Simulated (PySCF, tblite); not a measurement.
# Si3H8: bond homolysis, part 3 of 3

tblite 0.8.0 and PySCF 2.14.0. Atoms count from 0.

### Step 19. Single point (Si₃H₇ radical, [SiH2][SiH2][SiH3]): M06-L/ma-def2-TZVP

Geometry: PBE0-D3(BJ)/def2-SVP.

What the job is given:

```
{"job": {"kind": "sp", "xc": "M06-L", "basis": "ma-def2-TZVP", "grid": 3, "scf": {"guess": "1e", "max_cycle": 100, "fallback": true}}, "charge": 0, "multiplicity": 2}
Si     1.774964     0.759335    -0.020110
Si     0.190084    -0.946578    -0.060877
Si    -1.982881    -0.060229     0.057482
H      1.640785     1.720470    -1.160293
H      1.798504     1.512447     1.273663
H      0.430107    -1.861706     1.099196
H      0.343788    -1.728422    -1.328206
H     -2.210913     0.844417    -1.111052
H     -2.126576     0.732647     1.317010
H     -3.017683    -1.141109     0.043602
```

Standard output:

```text
final grid: 126200 points
cycle   1  E = -633.1829273044  dE =  1.315e+02  |g| = 1.294e+01  |ddm| = 5.835e+02
cycle   2  E = -774.8755291340  dE = -1.417e+02  |g| = 1.717e+01  |ddm| = 5.833e+02
cycle   3  E = -840.6454781823  dE = -6.577e+01  |g| = 1.109e+01  |ddm| = 1.323e+01
cycle   4  E = -844.7661402432  dE = -4.121e+00  |g| = 7.933e+00  |ddm| = 7.843e+00
cycle   5  E = -862.7223091669  dE = -1.796e+01  |g| = 3.974e+00  |ddm| = 6.066e+00
cycle   6  E = -845.6768131138  dE =  1.705e+01  |g| = 5.490e+00  |ddm| = 6.911e+00
cycle   7  E = -869.5619591853  dE = -2.389e+01  |g| = 1.935e+00  |ddm| = 4.956e+00
cycle   8  E = -870.4764320899  dE = -9.145e-01  |g| = 1.397e+00  |ddm| = 3.821e+00
cycle   9  E = -871.6762872702  dE = -1.200e+00  |g| = 9.456e-01  |ddm| = 3.563e+00
cycle  10  E = -872.5154260182  dE = -8.391e-01  |g| = 3.761e-01  |ddm| = 1.423e+00
cycle  11  E = -872.6391332836  dE = -1.237e-01  |g| = 1.200e-01  |ddm| = 6.417e-01
cycle  12  E = -872.6501825013  dE = -1.105e-02  |g| = 3.288e-02  |ddm| = 1.525e-01
cycle  13  E = -872.6510428817  dE = -8.604e-04  |g| = 1.157e-02  |ddm| = 5.527e-02
cycle  14  E = -872.6511353326  dE = -9.245e-05  |g| = 4.512e-03  |ddm| = 1.894e-02
cycle  15  E = -872.6511512014  dE = -1.587e-05  |g| = 1.769e-03  |ddm| = 7.884e-03
cycle  16  E = -872.6511535448  dE = -2.343e-06  |g| = 7.547e-04  |ddm| = 3.382e-03
cycle  17  E = -872.6511540456  dE = -5.008e-07  |g| = 2.041e-04  |ddm| = 1.319e-03
cycle  18  E = -872.6511540735  dE = -2.787e-08  |g| = 7.319e-05  |ddm| = 3.033e-04
cycle  19  E = -872.6511540776  dE = -4.177e-09  |g| = 2.945e-05  |ddm| = 1.071e-04
converged SCF energy = -872.6511540776
```

Wall time 59 s (1 thread of Arm Neoverse V1, shared host); peak memory 0.72 GiB.

### Step 20. Single point (H radical): M06-L/ma-def2-TZVP

Geometry: atom.

What the job is given:

```
{"job": {"kind": "sp", "xc": "M06-L", "basis": "ma-def2-TZVP", "grid": 3, "scf": {"guess": "1e", "max_cycle": 100, "fallback": true}}, "charge": 0, "multiplicity": 2}
H      0.000000     0.000000     0.000000
```

Standard output:

```text
final grid: 9808 points
cycle   1  E = -0.5034934978  dE = -6.308e-05  |g| = 1.960e-03  |ddm| = 1.984e-02
cycle   2  E = -0.5034975143  dE = -4.016e-06  |g| = 5.471e-04  |ddm| = 4.981e-03
cycle   3  E = -0.5034978193  dE = -3.050e-07  |g| = 7.227e-06  |ddm| = 1.816e-03
cycle   4  E = -0.5034978194  dE = -9.173e-11  |g| = 4.222e-08  |ddm| = 3.115e-05
converged SCF energy = -0.5034978194
```

Wall time 0.09 s (1 thread of Arm Neoverse V1, shared host).

### Step 21. Single point (SiH3 radical): M06-L/ma-def2-TZVP

Geometry: PBE0-D3(BJ)/def2-SVP.

What the job is given:

```
{"job": {"kind": "sp", "xc": "M06-L", "basis": "ma-def2-TZVP", "grid": 3, "scf": {"guess": "1e", "max_cycle": 100, "fallback": true}}, "charge": 0, "multiplicity": 2}
Si     1.838438     0.771984    -0.045985
H      3.190005     0.158611    -0.217911
H      1.514077     1.697694    -1.173055
H      1.718418     1.460612     1.274585
```

Standard output:

```text
final grid: 48608 points
cycle   1  E = -214.9332864616  dE =  3.695e+01  |g| = 9.157e+00  |ddm| = 2.014e+01
cycle   2  E = -264.6304579465  dE = -4.970e+01  |g| = 1.070e+01  |ddm| = 1.948e+01
cycle   3  E = -284.6876670580  dE = -2.006e+01  |g| = 5.149e+00  |ddm| = 5.193e+00
cycle   4  E = -290.9714789645  dE = -6.284e+00  |g| = 1.205e+00  |ddm| = 4.009e+00
cycle   5  E = -291.2195308883  dE = -2.481e-01  |g| = 1.624e-01  |ddm| = 9.577e-01
cycle   6  E = -291.2298065125  dE = -1.028e-02  |g| = 7.573e-02  |ddm| = 2.938e-01
cycle   7  E = -291.2341439334  dE = -4.337e-03  |g| = 1.339e-02  |ddm| = 8.569e-02
cycle   8  E = -291.2342568994  dE = -1.130e-04  |g| = 2.164e-03  |ddm| = 1.890e-02
cycle   9  E = -291.2342613238  dE = -4.424e-06  |g| = 5.355e-04  |ddm| = 5.515e-03
cycle  10  E = -291.2342615302  dE = -2.064e-07  |g| = 2.006e-04  |ddm| = 1.047e-03
cycle  11  E = -291.2342615604  dE = -3.020e-08  |g| = 3.852e-05  |ddm| = 3.099e-04
cycle  12  E = -291.2342615618  dE = -1.367e-09  |g| = 5.924e-06  |ddm| = 6.228e-05
converged SCF energy = -291.2342615618
```

It took 4 s on 1 thread of Arm Neoverse V1, shared host.

### Step 22. Single point (Si₂H₅ radical): M06-L/ma-def2-TZVP

Geometry: PBE0-D3(BJ)/def2-SVP.

What the job is given:

```
{"job": {"kind": "sp", "xc": "M06-L", "basis": "ma-def2-TZVP", "grid": 3, "scf": {"guess": "1e", "max_cycle": 100, "fallback": true}}, "charge": 0, "multiplicity": 2}
Si     0.132358    -1.033951    -0.076088
Si    -1.960741    -0.017436     0.065959
H      0.475563    -1.905138     1.090746
H      0.373705    -1.768741    -1.356684
H     -2.139008     0.894836    -1.104584
H     -2.030645     0.783941     1.325703
H     -3.079958    -1.013239     0.070672
```

Standard output:

```text
final grid: 87400 points
cycle   1  E = -422.3632739441  dE =  8.572e+01  |g| = 1.077e+01  |ddm| = 4.017e+02
cycle   2  E = -531.9168682641  dE = -1.096e+02  |g| = 1.475e+01  |ddm| = 4.016e+02
cycle   3  E = -562.2643547437  dE = -3.035e+01  |g| = 8.930e+00  |ddm| = 6.172e+00
cycle   4  E = -575.7907498465  dE = -1.353e+01  |g| = 5.008e+00  |ddm| = 4.022e+00
cycle   5  E = -579.5030251507  dE = -3.712e+00  |g| = 2.217e+00  |ddm| = 3.889e+00
cycle   6  E = -575.1168654477  dE =  4.386e+00  |g| = 2.121e+00  |ddm| = 4.210e+00
cycle   7  E = -575.2015456980  dE = -8.468e-02  |g| = 2.037e+00  |ddm| = 6.179e+00
cycle   8  E = -581.9009457408  dE = -6.699e+00  |g| = 2.810e-01  |ddm| = 4.796e+00
cycle   9  E = -581.9318554578  dE = -3.091e-02  |g| = 1.346e-01  |ddm| = 4.484e-01
cycle  10  E = -581.9430911503  dE = -1.124e-02  |g| = 3.805e-02  |ddm| = 1.619e-01
cycle  11  E = -581.9438039864  dE = -7.128e-04  |g| = 1.475e-02  |ddm| = 4.635e-02
cycle  12  E = -581.9439858013  dE = -1.818e-04  |g| = 5.174e-03  |ddm| = 1.854e-02
cycle  13  E = -581.9440120050  dE = -2.620e-05  |g| = 1.067e-03  |ddm| = 7.869e-03
cycle  14  E = -581.9440127482  dE = -7.432e-07  |g| = 3.282e-04  |ddm| = 1.934e-03
cycle  15  E = -581.9440128248  dE = -7.661e-08  |g| = 1.430e-04  |ddm| = 5.228e-04
cycle  16  E = -581.9440128411  dE = -1.627e-08  |g| = 4.183e-05  |ddm| = 2.471e-04
cycle  17  E = -581.9440128425  dE = -1.445e-09  |g| = 1.890e-05  |ddm| = 6.741e-05
converged SCF energy = -581.9440128425
```

Wall time 22 s (1 thread of Arm Neoverse V1, shared host).

### Step 23. Single point (Si3H7 radical, [SiH3][SiH][SiH3]): M06-L/ma-def2-TZVP

Geometry: PBE0-D3(BJ)/def2-SVP.

What the job is given:

```
{"job": {"kind": "sp", "xc": "M06-L", "basis": "ma-def2-TZVP", "grid": 3, "scf": {"guess": "1e", "max_cycle": 100, "fallback": true}}, "charge": 0, "multiplicity": 2}
Si     1.863744     0.756979    -0.061453
Si     0.168752    -0.838234    -0.184771
Si    -2.004026    -0.031341     0.071238
H      3.201930     0.096367    -0.143811
H      1.759519     1.763849    -1.165749
H      1.751479     1.477646     1.243344
H      0.316370    -1.760807    -1.356190
H     -2.393661     0.871209    -1.059073
H     -2.080031     0.748352     1.344343
H     -2.976366    -1.164780     0.131985
```

Standard output:

```text
final grid: 126200 points
cycle   1  E = -631.9471176527  dE =  1.320e+02  |g| = 1.307e+01  |ddm| = 6.098e+02
cycle   2  E = -785.2186389362  dE = -1.533e+02  |g| = 1.690e+01  |ddm| = 6.093e+02
cycle   3  E = -843.5489290680  dE = -5.833e+01  |g| = 1.073e+01  |ddm| = 1.184e+01
cycle   4  E = -842.6664555728  dE =  8.825e-01  |g| = 8.071e+00  |ddm| = 7.520e+00
cycle   5  E = -864.5394624354  dE = -2.187e+01  |g| = 3.761e+00  |ddm| = 6.080e+00
cycle   6  E = -843.7111338803  dE =  2.083e+01  |g| = 5.947e+00  |ddm| = 6.685e+00
cycle   7  E = -869.2564979836  dE = -2.555e+01  |g| = 2.304e+00  |ddm| = 4.298e+00
cycle   8  E = -872.5404970896  dE = -3.284e+00  |g| = 5.306e-01  |ddm| = 1.893e+00
cycle   9  E = -872.5973107221  dE = -5.681e-02  |g| = 2.664e-01  |ddm| = 7.411e-01
cycle  10  E = -872.6462024118  dE = -4.889e-02  |g| = 1.117e-01  |ddm| = 4.050e-01
cycle  11  E = -872.6546194930  dE = -8.417e-03  |g| = 3.101e-02  |ddm| = 1.360e-01
cycle  12  E = -872.6551731243  dE = -5.536e-04  |g| = 9.538e-03  |ddm| = 3.937e-02
cycle  13  E = -872.6552420856  dE = -6.896e-05  |g| = 2.196e-03  |ddm| = 1.477e-02
cycle  14  E = -872.6552450135  dE = -2.928e-06  |g| = 1.080e-03  |ddm| = 4.243e-03
cycle  15  E = -872.6552459348  dE = -9.214e-07  |g| = 3.504e-04  |ddm| = 1.511e-03
cycle  16  E = -872.6552460156  dE = -8.081e-08  |g| = 1.218e-04  |ddm| = 4.971e-04
cycle  17  E = -872.6552460291  dE = -1.344e-08  |g| = 3.405e-05  |ddm| = 2.152e-04
cycle  18  E = -872.6552460299  dE = -8.181e-10  |g| = 9.006e-06  |ddm| = 5.603e-05
converged SCF energy = -872.6552460299
```

It took 55 s on 1 thread of Arm Neoverse V1, shared host; peak memory 0.72 GiB.

### Step 24. Bond homolysis: M06-L/ma-def2-TZVP

This step combines the energies above: geometries from PBE0-D3(BJ)/def2-SVP, zero-point and thermal terms from PBE0-D3(BJ)/def2-SVP.

What the job is given:

```
{"job": {"kind": "bd", "cap": 8, "geom": {"xc": "PBE0", "basis": "def2-SVP", "d3": "d3bj", "grid": 1}, "hess": 1, "level": {"xc": "M06-L", "basis": "ma-def2-TZVP", "grid": 3, "scf": {"guess": "1e", "max_cycle": 100, "fallback": true}}}, "charge": 0, "multiplicity": 1}
Si     1.803632     0.731490    -0.036046
Si     0.196077    -0.974478    -0.068789
Si    -1.943204    -0.024688     0.073809
H      3.185097     0.185555    -0.206997
H      1.525909     1.701220    -1.140424
H      1.727778     1.460121     1.267932
H      0.419990    -1.903095     1.084605
H      0.315282    -1.759592    -1.338583
H     -2.162201     0.881089    -1.096028
H     -2.049693     0.782414     1.328512
H     -3.008785    -1.073487     0.080860
```

Output (the driver's rows laid out field by field):

```text
homolysis bond by bond, M06-L/ma-def2-TZVP // PBE0-D3(BJ)/def2-SVP

row 1
  atoms                   0 3
  elements                Si H
  length                  1.4952
  fragments               formula H7Si3, charge 0, multiplicity 2, smiles [SiH2][SiH2][SiH3], kept yes, pieces 1, point_group C1, largest_spin Si 0.975; formula H, charge 0, multiplicity 2, smiles [H], kept yes, pieces 1
  electronic              385.26
  zero_kelvin             360.89
  enthalpy                366.71
  free_energy             331.51

row 2
  atoms                   0 1
  elements                Si Si
  length                  2.3443
  fragments               formula H3Si, charge 0, multiplicity 2, smiles [SiH3], kept yes, pieces 1, point_group C3v, largest_spin Si 1.027; formula H5Si2, charge 0, multiplicity 2, smiles [SiH2][SiH3], kept yes, pieces 1, point_group Cs, largest_spin Si 0.998
  electronic              323.24
  zero_kelvin             308.57
  enthalpy                312.22
  free_energy             264.2

row 3
  atoms                   1 6
  elements                Si H
  length                  1.4976
  fragments               formula H7Si3, charge 0, multiplicity 2, smiles [SiH3][SiH][SiH3], kept yes, pieces 1, point_group C1, largest_spin Si 0.969; formula H, charge 0, multiplicity 2, smiles [H], kept yes, pieces 1
  electronic              374.51
  zero_kelvin             351.28
  enthalpy                357.25
  free_energy             321.68
```

Run time: 2.9 min. Hardware: 1 thread of Arm Neoverse V1, shared host; peak memory 0.72 GiB.

Dissociation energies (kJ/mol, gas phase, 298 K for the thermal columns):

| bond | fragments | electronic | enthalpy | free energy |
| --- | --- | --- | --- | --- |
| Si0–H3 | [SiH2][SiH2][SiH3] + [H] | 385.3 | 366.7 | 331.5 |
| Si0–Si1 | [SiH3] + [SiH2][SiH3] | 323.2 | 312.2 | 264.2 |
| Si1–H6 | [SiH3][SiH][SiH3] + [H] | 374.5 | 357.2 | 321.7 |

### Step 25. Summary of results

What follows sums up all 3 parts.

| quantity | value |
| --- | --- |
| strongest single infrared mode (GFN2-xTB) | 623 cm⁻¹, 828 km/mol |
| zero-point energy (GFN2-xTB) | 39.6 kcal/mol |
| rotational constants (main isotopes) | 8.87, 2.04, 1.76 GHz |
| bond enthalpy (ΔH), Si0–H3 (M06-2X/def2-TZVP) | 357.6 kJ/mol |
| bond enthalpy (ΔH), Si0–Si1 (M06-2X/def2-TZVP) | 295.5 kJ/mol |
| bond enthalpy (ΔH), Si1–H6 (M06-2X/def2-TZVP) | 350.5 kJ/mol |
| bond enthalpy (ΔH), Si0–H3 (M06-L/ma-def2-TZVP) | 366.7 kJ/mol |
| bond enthalpy (ΔH), Si0–Si1 (M06-L/ma-def2-TZVP) | 312.2 kJ/mol |

What this shows: All 27 modes are real, so the xTB geometry is a minimum. The strongest single mode, at 623 cm⁻¹, moves mainly H6 and H7. GFN2-xTB is a fitted tight-binding method: band positions and strengths are rough. Its intensities can rank the bands wrongly. The optimisation took 6 steps and gained 0.139 eV; among the close pairs (by a distance rule), Si1–Si2 changed most, from 2.314 to 2.345 Å (PBE0/def2-SVP). At M06-2X/def2-TZVP the bond enthalpy (ΔH) runs from 295.5 kJ/mol (Si0–Si1) to 357.6 kJ/mol (Si0–H3). At M06-L/ma-def2-TZVP the bond enthalpy (ΔH) runs from 312.2 kJ/mol (Si0–Si1) to 366.7 kJ/mol (Si0–H3).
